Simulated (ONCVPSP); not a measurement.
# Cs: variants of one ONCV potential

One potential is built and tested. Then one design choice at a time is changed, to learn what it costs or gains.

The numbers are computed with ONCVPSP 4.0.1 (PW91, fully relativistic, spin-unpolarised reference atom).

1 further run of the same task is left out (it didn't finish).

### 1 Starting point

The settings as typed:

* element: caesium (Cs, Z = 55)
* type: optimised norm-conserving Vanderbilt (ONCV)
* frozen core: [Kr] 4d10
* valence charge: 9
* reference configuration: 5s2 5p6 6p1
* partial waves: 5s: rc 3.00 bohr, ncon 4, nbas 9, qcut 3.1 1/bohr, 2 projectors, debl 2.7 Ha; 5p+6p: rc 3.35 bohr, ncon 4, nbas 7, qcut 4.2 1/bohr, 2 projectors; d scattering state at 0.13 Ha: rc 3.45 bohr, ncon 3, nbas 7, qcut 2.5 1/bohr, 1 projector
* local potential: polynomial inside 1.95 bohr (lpopt 5, dvloc0 6 Ha)
* core correction: polynomial model core, fcfact 0.4

The outer shells as boxes (Hund's rule for the drawing; the calculation is spin-unpolarised):

```
[Kr] core
4d [↑↓][↑↓][↑↓][↑↓][↑↓]
5s [↑↓]
5p [↑↓][↑↓][↑↓]
6p [↑ ][  ][  ]
```

An earlier all-electron run gives the scale for the radii.

All-electron outer shells of the reference configuration (PW91, scalar-relativistic, ld1.x):

```json
{"shell": "5s", "level (eV)": "-28.08", "outermost node (bohr)": "0.82", "outermost maximum (bohr)": "1.54"}
{"shell": "5p", "level (eV)": "-14.81", "outermost node (bohr)": "0.89", "outermost maximum (bohr)": "1.79"}
{"shell": "6s", "level (eV)": "-2.70", "outermost node (bohr)": "2.10", "outermost maximum (bohr)": "4.56"}
{"shell": "6p", "level (eV)": "-1.30", "outermost node (bohr)": "2.58", "outermost maximum (bohr)": "6.89"}
{"shell": "5d", "level (eV)": "-1.12", "outermost node (bohr)": "1.05", "outermost maximum (bohr)": "3.02"}
```

### 2 The first potential

Cs.dat

```
# ATOM AND REFERENCE CONFIGURATION
# atsym  z   nc   nv     iexc    psfile
  Cs 55.00    9    3  -109134      upf
#
#   n    l    f
    1    0    2.00
    2    0    2.00
    2    1    6.00
    3    0    2.00
    3    1    6.00
    3    2   10.00
    4    0    2.00
    4    1    6.00
    4    2   10.00
    5    0    2.00
    5    1    6.00
    6    1    1.00
#
# PSEUDOPOTENTIAL AND OPTIMIZATION
# lmax
    2
#
#   l,   rc,      ep,       ncon, nbas, qcut
    0    3.00    0.00    4    9    3.10
    1    3.35    0.00    4    7    4.20
    2    3.45    0.13    3    7    2.50
#
# LOCAL POTENTIAL
# lloc, lpopt,  rc(5),   dvloc0
    4    5    1.95    6.00
#
# VANDERBILT-KLEINMAN-BYLANDER PROJECTORs
# l, nproj, debl
    0    2    2.70
    1    2    1.70
    2    1    2.50
#
# MODEL CORE CHARGE
# icmod, fcfact, rcfact
    1    0.40    0.00
#
# LOG DERIVATIVE ANALYSIS
# epsh1, epsh2, depsh
   -3.00    5.00    0.02
#
# OUTPUT GRID
# rlmax, drl
    6.00    0.01
#
# TEST CONFIGURATIONS
# ncnf
    4
# nvcnf
#   n    l    f
    4
    5    0    2.00
    5    1    6.00
    6    1    0.00
    6    0    1.00
#
    3
    5    0    2.00
    5    1    6.00
    6    1    0.00
#
    4
    5    0    2.00
    5    1    6.00
    6    1    0.00
    6    0    0.50
#
    5
    5    0    2.00
    5    1    6.00
    6    1    0.00
    5    2    0.50
    6    0    0.50
#
```

The run is started by

```console
$ oncvpspr.x < Cs.dat > Cs.out
```

The output, Cs.out (without the consistency checks and plot data):

```text
ONCVPSP  (Optimized Norm-Conservinng Vanderbilt PSeudopotential)
relativistic version 4.0.1

#   n    l    f        energy (Ha)
    1    0    2.00    -1.3147854D+03
    2    0    2.00    -2.0620303D+02
    2    1    6.00    -1.8104899D+02    -1.9399979D+02
    3    0    2.00    -4.2905449D+01
    3    1    6.00    -3.5326179D+01    -3.7807759D+01
    3    2   10.00    -2.5839733D+01    -2.6366572D+01
    4    0    2.00    -8.1342016D+00
    4    1    6.00    -5.7981602D+00    -6.3049750D+00
    4    2   10.00    -2.7401701D+00    -2.8242383D+00
    5    0    2.00    -1.0302915D+00
    5    1    6.00    -5.2514632D-01    -5.8577154D-01
    6    1    1.00    -4.6959736D-02    -4.9582487D-02

Reference configufation results
  iterations    31
  all-electron total energy (Ha)   -7.79127075D+03

Begin loop to  construct optimized pseudo wave functions
and semi-local pseudopoentials for all angular momenta

   Wellstate for l =  0  n =  8 kap= -1
     eigenvalue =   1.6697
     asymptotic potential =   2.1697
     half-point radius =  5.4814

Calculating optimized projector #   1

 for l=   0

    Fraction of norm inside rc  0.968825
    Optimizing pswf for qcut=   3.10 a_B^-1,  ecut=   4.80 Ha
    Residual kinetic energy error=  4.55D-05 Ha

    Energy error per electron        Cutoff
         Ha          eV             Ha
         0.01000     0.27211        1.48
         0.00100     0.02721        2.29
         0.00010     0.00272        4.04
         0.00001     0.00027       20.62

Calculating optimized projector #   2

 for l=   0

    Fraction of norm inside rc  0.173098
    Optimizing pswf for qcut=   3.10 a_B^-1,  ecut=   4.80 Ha
    Residual kinetic energy error=  3.52D-03 Ha

    Energy error per electron        Cutoff
         Ha          eV             Ha
         0.01000     0.27211        3.84
         0.00100     0.02721        8.03
         0.00010     0.00272       32.07
         0.00001     0.00027       37.38

Calculating optimized projector #   1

 for l=   1

    Fraction of norm inside rc  0.934201
    Optimizing pswf for qcut=   4.20 a_B^-1,  ecut=   8.84 Ha
    Residual kinetic energy error=  8.09D-08 Ha

    Energy error per electron        Cutoff
         Ha          eV             Ha
         0.01000     0.27211        2.87
         0.00100     0.02721        3.93
         0.00010     0.00272        4.93
         0.00001     0.00027        5.81

Calculating optimized projector #   2

 for l=   1

    Fraction of norm inside rc  0.025076
    Optimizing pswf for qcut=   4.20 a_B^-1,  ecut=   8.84 Ha
    Residual kinetic energy error=  8.84D-07 Ha

    Energy error per electron        Cutoff
         Ha          eV             Ha
         0.01000     0.27211        1.43
         0.00100     0.02721        2.60
         0.00010     0.00272        3.70
         0.00001     0.00027        6.17

Calculating optimized projector #   1

 for l=   1

    Fraction of norm inside rc  0.950569
    Optimizing pswf for qcut=   4.20 a_B^-1,  ecut=   8.84 Ha
    Residual kinetic energy error=  9.49D-08 Ha

    Energy error per electron        Cutoff
         Ha          eV             Ha
         0.01000     0.27211        3.23
         0.00100     0.02721        4.46
         0.00010     0.00272        5.55
         0.00001     0.00027        6.59

Calculating optimized projector #   2

 for l=   1

    Fraction of norm inside rc  0.028271
    Optimizing pswf for qcut=   4.20 a_B^-1,  ecut=   8.84 Ha
    Residual kinetic energy error=  9.64D-07 Ha

    Energy error per electron        Cutoff
         Ha          eV             Ha
         0.01000     0.27211        1.63
         0.00100     0.02721        2.94
         0.00010     0.00272        4.14
         0.00001     0.00027        5.85

WARNING wellstate: moderately localized bound state found for n= 5 l=  2
WARNING scattering state with energy  0.05000000
WARNING will be used for the first projector

   Wellstate for l =  2  n =  6 kap= -3
     eigenvalue =   0.0500
     asymptotic potential =   0.5500
     half-point radius = 19.7703

Calculating optimized projector #   1

 for l=   2

    Fraction of norm inside rc  0.188450
    Optimizing pswf for qcut=   2.51 a_B^-1,  ecut=   3.14 Ha
    Residual kinetic energy error=  6.67D-04 Ha

    Energy error per electron        Cutoff
         Ha          eV             Ha
         0.01000     0.27211        1.97
         0.00100     0.02721        2.95
         0.00010     0.00272        9.33
         0.00001     0.00027       18.24

   Wellstate for l =  2  n =  5 kap=  2
     eigenvalue =   0.1300

Calculating optimized projector #   1

 for l=   2

    Fraction of norm inside rc  0.381012
    Optimizing pswf for qcut=   2.51 a_B^-1,  ecut=   3.14 Ha
    Residual kinetic energy error=  1.09D-03 Ha

    Energy error per electron        Cutoff
         Ha          eV             Ha
         0.01000     0.27211        2.16
         0.00100     0.02721        3.26
         0.00010     0.00272       12.94
         0.00001     0.00027       22.85

Construct Vanderbilt / Kleinmman-Bylander projectors

B matrix Hermiticity error, ll=  0  kap= -1
   1   2    1.8673D-04

  Orthonormal projector coefficients -1.5762E+00  1.0207E+00

B matrix Hermiticity error, ll=  1  kap= -2
   1   2    1.0655D-05

  Orthonormal projector coefficients -1.7115E+00  2.5838E-01

B matrix Hermiticity error, ll=  1  kap=  1
   1   2    1.2866D-05

  Orthonormal projector coefficients -1.8756E+00  2.7464E-01

 Orthonormal scalar projector coefficients, l =  1
 -1.7650E+00  2.6146E-01  1.9728E-03 -7.9104E-04

 Orthonormal spin-orbit projector coefficients, l =  1
  1.4064E-01 -4.4947E-02  2.2815E-02 -1.9975E-02

 Orthonormal scalar projector coefficients, l =  2
 -2.2710E+00 -4.0599E-04

 Orthonormal spin-orbit projector coefficients, l =  2
 -1.0512E-01  5.8470E-03

Model core correction analysis
  based on d2Exc/dn_idn_j

d2excae - all-electron derivatives

   -1.949936D-02   -1.615207D-02   -4.598743D-04
   -1.615942D-02   -1.575698D-02   -3.788138D-04
   -4.688005D-04   -4.022032D-04   -1.917319D-05

d2excps - pseudofunction derivatives with no core correction

   -3.596461D-02   -2.393762D-02   -7.827644D-04
   -2.391841D-02   -2.298973D-02   -6.859980D-04
   -7.593227D-04   -6.244098D-04   -3.877333D-05

rms 2nd derivative error    7.028251E-03

Polynomial model core charge

d2excps - pseudofunction derivatives with core correction

   -1.964404D-02   -1.798001D-02   -5.159216D-04
   -1.796040D-02   -2.000252D-02   -5.532472D-04
   -4.923194D-04   -4.913024D-04   -3.288646D-05

rms 2nd derivative error    1.655721E-03

Pseudoatom total energy  -20.818668

Diagnostic tests using Vanderbilt-Kleinman-Bylander pseudopotentials
  relativistic with J = L +/- 1/2 projectors

   l  kap   rcore       rmatch      e in        delta e    norm test   slope test

   0  -1   3.0152015   3.1067496  -1.0302915   0.0000004   1.0000619   1.0000567
   0  -1   3.0152015   3.1067496   1.6697085   0.0000003   1.0000613   1.0000613

   1  -2   3.3579946   3.4599506  -0.5251463  -0.0000000   1.0000537   1.0000545
   1   1   3.3579946   3.4599506  -0.5857715   0.0000001   1.0000604   1.0000586
   1  -2   3.3579946   3.4599506  -0.0469597   0.0000001   1.0000080   1.0000064
   1   1   3.3579946   3.4599506  -0.0495825   0.0000003   1.0000124   1.0000107

   2  -3   3.4599506   3.5650022   0.0500000  -0.0000527   0.9999814   0.9999814
   2   2   3.4599506   3.5650022  -0.0382448  -0.0000587   0.9999984   0.9999984

Diagnostic tests using Vanderbilt-Kleinman-Bylander pseudopotentials
  relativistic with scalar and spin-orbit non-local projectors

   l  kap   rcore       rmatch      e in        delta e    norm test   slope test

   0  -1   3.0152015   3.1067496  -1.0302915   0.0000004   1.0000619   1.0000567
   0  -1   3.0152015   3.1067496   1.6697085   0.0000003   1.0000613   1.0000613

   1  -2   3.3579946   3.4599506  -0.5251463   0.0000787   0.9998579   0.9999694
   1   1   3.3579946   3.4599506  -0.5857715   0.0000903   0.9998399   0.9999474
   1  -2   3.3579946   3.4599506  -0.0469597   0.0000051   1.0003870   0.9999884
   1   1   3.3579946   3.4599506  -0.0495825   0.0000059   1.0003480   0.9999741

   2  -3   3.4599506   3.5650022   0.0500000   0.0001459   0.9998512   0.9998512
   2   2   3.4599506   3.5650022  -0.0382448   0.0001199   0.9998716   0.9998716

Ghost test for J = L + 1/2

 Testing for bound ghosts
   n   l    E NL Schr. Eq   E Basis Diag.   E Cutoff

   1   0       -1.030291       -1.030283     38.64

   2   1       -0.525146       -0.524974     19.91
   3   1       -0.046960       -0.016827     19.91

   3   2       -0.040119       -0.032936     15.30

 Testing for highly-localized positive-energy ghosts
       l    <radius>/rc     E Basis Diag.   E Cutoff

Ghost test for J = L - 1/2

 Testing for bound ghosts
   n   l    E NL Schr. Eq   E Basis Diag.   E Cutoff

   1   0       -1.030291       -1.030283     38.64

   2   1       -0.585771       -0.585563     19.91
   3   1       -0.049582       -0.022610     19.91

   3   2       -0.042140       -0.035630     15.30

 Testing for highly-localized positive-energy ghosts
       l    <radius>/rc     E Basis Diag.   E Cutoff

Test configuration 0

   n   l kap    f        eae           eps        diff
   1   0  -1  2.0000-1314.78538361
   2   0  -1  2.0000 -206.20303071
   2   1  -2  4.0000 -181.04898555
   2   1   1  2.0000 -193.99978795
   3   0  -1  2.0000  -42.90544921
   3   1  -2  4.0000  -35.32617947
   3   1   1  2.0000  -37.80775906
   3   2  -3  6.0000  -25.83973341
   3   2   2  4.0000  -26.36657166
   4   0  -1  2.0000   -8.13420160
   4   1  -2  4.0000   -5.79816022
   4   1   1  2.0000   -6.30497503
   4   2  -3  6.0000   -2.74017012
   4   2   2  4.0000   -2.82423834
   5   0  -1  2.0000   -1.03029145   -1.03029106    3.91E-07
   5   1  -2  4.0000   -0.52514632   -0.52514633   -6.16E-09
   5   1   1  2.0000   -0.58577154   -0.58577140    1.47E-07
   6   1  -2  0.6667   -0.04695974   -0.04695963    1.05E-07
   6   1   1  0.3333   -0.04958249   -0.04958217    3.16E-07

    Total energies and differences
      AE_ref= -7.79127075E+03  AE_tst= -7.79127075E+03  dif=  0.00E+00
      PS_ref= -2.08186679E+01  PS_tst= -2.08186679E+01  dif=  1.81E-13
      PSP excitation error= -1.81E-13

Test configuration 1

   n   l kap    f        eae           eps        diff
   1   0  -1  2.0000-1314.73841214
   2   0  -1  2.0000 -206.15605116
   2   1  -2  4.0000 -181.00203376
   2   1   1  2.0000 -193.95284260
   3   0  -1  2.0000  -42.85840724
   3   1  -2  4.0000  -35.27914194
   3   1   1  2.0000  -37.76072103
   3   2  -3  6.0000  -25.79269279
   3   2   2  4.0000  -26.31953146
   4   0  -1  2.0000   -8.08722662
   4   1  -2  4.0000   -5.75121782
   4   1   1  2.0000   -6.25801882
   4   2  -3  6.0000   -2.69328685
   4   2   2  4.0000   -2.77734994
   5   0  -1  2.0000   -0.98371645   -0.98113180    2.58E-03
   5   1  -2  4.0000   -0.47993809   -0.47795500    1.98E-03
   5   1   1  2.0000   -0.54013033   -0.53806350    2.07E-03
   6   1  -2  0.0000   -0.02717112   -0.12558705   -9.84E-02
   6   1   1  0.0000   -0.02959505   -0.13269136   -1.03E-01
   6   0  -1  1.0000   -0.07694664   -0.07764785   -7.01E-04

    Total energies and differences
      AE_ref= -7.79127075E+03  AE_tst= -7.79132073E+03  dif= -5.00E-02
      PS_ref= -2.08186679E+01  PS_tst= -2.08703728E+01  dif= -5.17E-02
      PSP excitation error=  1.72E-03

Test configuration 2

   n   l kap    f        eae           eps        diff
   1   0  -1  2.0000-1314.93174172
   2   0  -1  2.0000 -206.34926106
   2   1  -2  4.0000 -181.19522885
   2   1   1  2.0000 -194.14603795
   3   0  -1  2.0000  -43.05159192
   3   1  -2  4.0000  -35.47232200
   3   1   1  2.0000  -37.95390673
   3   2  -3  6.0000  -25.98588170
   3   2   2  4.0000  -26.51272151
   4   0  -1  2.0000   -8.28017343
   4   1  -2  4.0000   -5.94410631
   4   1   1  2.0000   -6.45093419
   4   2  -3  6.0000   -2.88605783
   4   2   2  4.0000   -2.97013227
   5   0  -1  2.0000   -1.17522144   -1.17531916   -9.77E-05
   5   1  -2  4.0000   -0.66915331   -0.66916732   -1.40E-05
   5   1   1  2.0000   -0.73003582   -0.73005208   -1.63E-05
   6   1  -2  0.0000   -0.12558705   -0.12558705    0.00E+00
   6   1   1  0.0000   -0.13269136   -0.13269136    0.00E+00

    Total energies and differences
      AE_ref= -7.79127075E+03  AE_tst= -7.79117772E+03  dif=  9.30E-02
      PS_ref= -2.08186679E+01  PS_tst= -2.07256358E+01  dif=  9.30E-02
      PSP excitation error=  2.84E-07

Test configuration 3

   n   l kap    f        eae           eps        diff
   1   0  -1  2.0000-1314.82826079
   2   0  -1  2.0000 -206.24585327
   2   1  -2  4.0000 -181.09183084
   2   1   1  2.0000 -194.04263994
   3   0  -1  2.0000  -42.94819848
   3   1  -2  4.0000  -35.36893152
   3   1   1  2.0000  -37.85051275
   3   2  -3  6.0000  -25.88248563
   3   2   2  4.0000  -26.40932474
   4   0  -1  2.0000   -8.17692849
   4   1  -2  4.0000   -5.84089799
   4   1   1  2.0000   -6.34770902
   4   2  -3  6.0000   -2.78292267
   4   2   2  4.0000   -2.86699004
   5   0  -1  2.0000   -1.07294173   -1.07156757    1.37E-03
   5   1  -2  4.0000   -0.56840590   -0.56737135    1.03E-03
   5   1   1  2.0000   -0.62883994   -0.62775629    1.08E-03
   6   1  -2  0.0000   -0.07736875   -0.12558705   -4.82E-02
   6   1   1  0.0000   -0.08114284   -0.13269136   -5.15E-02
   6   0  -1  0.5000   -0.14004496   -0.14175116   -1.71E-03

    Total energies and differences
      AE_ref= -7.79127075E+03  AE_tst= -7.79126681E+03  dif=  3.93E-03
      PS_ref= -2.08186679E+01  PS_tst= -2.08158751E+01  dif=  2.79E-03
      PSP excitation error=  1.14E-03

Test configuration 4

   n   l kap    f        eae           eps        diff
   1   0  -1  2.0000-1314.74160071
   2   0  -1  2.0000 -206.15863508
   2   1  -2  4.0000 -181.00464628
   2   1   1  2.0000 -193.95547722
   3   0  -1  2.0000  -42.86100049
   3   1  -2  4.0000  -35.28173536
   3   1   1  2.0000  -37.76331728
   3   2  -3  6.0000  -25.79525737
   3   2   2  4.0000  -26.32209571
   4   0  -1  2.0000   -8.08972997
   4   1  -2  4.0000   -5.75368722
   4   1   1  2.0000   -6.26050299
   4   2  -3  6.0000   -2.69564197
   4   2   2  4.0000   -2.77971495
   5   0  -1  2.0000   -0.98559735   -0.98535141    2.46E-04
   5   1  -2  4.0000   -0.48238882   -0.48193176    4.57E-04
   5   1   1  2.0000   -0.54243475   -0.54199096    4.44E-04
   6   1  -2  0.0000   -0.02987393   -0.12558705   -9.57E-02
   6   1   1  0.0000   -0.03212721   -0.13269136   -1.01E-01
   5   2  -3  0.3000   -0.01711912   -0.01671585    4.03E-04
   5   2   2  0.2000   -0.01839076   -0.01804168    3.49E-04
   6   0  -1  0.5000   -0.07873953   -0.08010004   -1.36E-03

    Total energies and differences
      AE_ref= -7.79127075E+03  AE_tst= -7.79129001E+03  dif= -1.93E-02
      PS_ref= -2.08186679E+01  PS_tst= -2.08387988E+01  dif= -2.01E-02
      PSP excitation error=  8.73E-04
```

It took 9.7 s on 1 thread, shared host.

The projector energies used in the d channel were 0.050 Ha (j = l + 1/2); the program set a typed value aside.

Densities times 4π (e/bohr³); a dash where the program caps the true core:

| r (bohr) | pseudo valence | true core | model core |
| --- | --- | --- | --- |
| 0.173 | 1.512 | – | 28.12 |
| 0.518 | 1.901 | – | 24.6 |
| 0.862 | 2.265 | – | 14.27 |
| 1.208 | 2.242 | 4.707 | 4.26 |
| 1.553 | 1.809 | 0.6533 | 0.6533 |
| 1.898 | 1.21 | 0.0937 | 0.0937 |
| 2.242 | 0.6945 | 0.01409 | 0.01409 |
| 2.588 | 0.3521 | 0.002169 | 0.002169 |
| 2.932 | 0.1662 | 0.0003458 | 0.0003458 |
| 3.278 | 0.07648 | 5.558e-05 | 5.558e-05 |
| 3.623 | 0.03627 | 9.133e-06 | 9.133e-06 |
| 3.968 | 0.01856 | 1.519e-06 | 1.519e-06 |
| 4.312 | 0.0108 | 3e-07 | 3e-07 |

### 3 The configuration tests of the same run

Energies count from the reference configuration 5s2 5p6 6p1; the error is all-electron less pseudo.

| valence configuration | charge | ΔE all-electron (eV) | error AE − PS (meV) |
| --- | --- | --- | --- |
| 5s2 5p6 6s1 6p0 | 0 | -1.360 | +47 |
| 5s2 5p6 6p0 | +1 | 2.532 | 0.0 |
| 5s2 5p6 6s0.5 6p0 | +0.5 | 0.107 | +31 |
| 5s2 5p6 5d0.5 6s0.5 6p0 | 0 | -0.524 | +24 |

### 4 Logarithmic derivatives

Taken from the files of the generation run. The phase is arctan(r·R′/R) of the radial function R, unwrapped, with energies in Ha. A pole is an energy at which the radial function vanishes at the test radius. The pseudo phase is shifted by a multiple of π to meet the all-electron one at the reference energy. Levels narrower than the energy grid can be missing from the poles. The last column is the largest difference on the grid between −0.5 and +0.5 Ha.

```tsv
channel	radius (bohr)	reference (Ha)	poles AE	poles PS	window around the reference with phases within 0.05 rad (Ha)	largest difference near zero (rad)
s	3.05	-1.03	-0.94, 1.75	-0.94, 1.75, 4.23	below -0.1	0.117
p3/2	3.40	-0.05	-0.42, 1.68, 4.92	-0.42, 1.65, 4.34	below 2.4	0.001
p1/2	3.40	-0.05	-0.50, 1.57, 4.76	-0.50, 1.55, 4.31	below 2.4	0.001
d5/2	3.50	0.05	0.34, 2.35	0.35, 2.66, 4.92	-2.7 to 0.8	0.004
d3/2	3.50	0.05	0.33, 2.33	0.34, 2.66	below 0.7	0.007
```

Phases (rad) along the scan:

| E (Ha) | s AE | s PS | d5/2 AE | d5/2 PS |
| --- | --- | --- | --- | --- |
| -2.98 | 1.397 | 1.396 | 1.436 | 1.436 |
| -2.54 | 1.374 | 1.373 | 1.423 | 1.423 |
| -2.10 | 1.337 | 1.336 | 1.405 | 1.405 |
| -1.66 | 1.262 | 1.260 | 1.379 | 1.378 |
| -1.22 | 0.719 | 0.708 | 1.336 | 1.335 |
| -0.78 | -1.725 | -1.728 | 1.246 | 1.246 |
| -0.34 | -1.983 | -2.001 | 0.869 | 0.871 |
| 0.10 | -2.812 | -2.929 | -1.308 | -1.308 |
| 0.54 | -4.247 | -4.278 | -1.698 | -1.685 |
| 0.98 | -4.547 | -4.552 | -2.383 | -2.120 |
| 1.42 | -4.658 | -4.659 | -4.393 | -4.190 |
| 1.86 | -4.728 | -4.729 | -4.617 | -4.557 |
| 2.30 | -4.794 | -4.803 | -4.704 | -4.660 |
| 2.74 | -4.893 | -4.978 | -4.775 | -4.724 |
| 3.18 | -5.195 | -7.222 | -4.893 | -4.788 |
| 3.62 | -7.091 | -7.740 | -5.759 | -4.919 |
| 4.06 | -7.622 | -7.831 | -7.602 | -6.630 |
| 4.50 | -7.737 | -7.886 | -7.754 | -7.722 |
| 4.94 | -7.790 | -7.941 | -7.811 | -7.860 |

### 5 Convergence and ghost test

From the same output: the cutoffs (Ha) at which the residual kinetic energy of the hardest occupied pseudo-wave falls to 1 and 0.1 mHa per electron are 4.5 Ha and 5.5 Ha.

The program's own ghost test: no bound ghost flagged; no localised positive-energy state flagged.

Cutoff (Ha) at which the first wave of each channel reaches a given error (Ha per electron):

| error | s | p | d |
| --- | --- | --- | --- |
| 1.0e-02 | 1.5 | 2.9 | 2.0 |
| 3.2e-03 | 1.8 | 3.4 | 2.5 |
| 1.0e-03 | 2.3 | 3.9 | 3.0 |
| 3.2e-04 | 3.0 | 4.5 | 4.3 |
| 1.0e-04 | 4.0 | 4.9 | 9.3 |
| 3.2e-05 | 6.6 | 5.4 | 14.9 |
| 1.0e-05 | 20.6 | 5.8 | 18.2 |

[end of part 1 of 3]
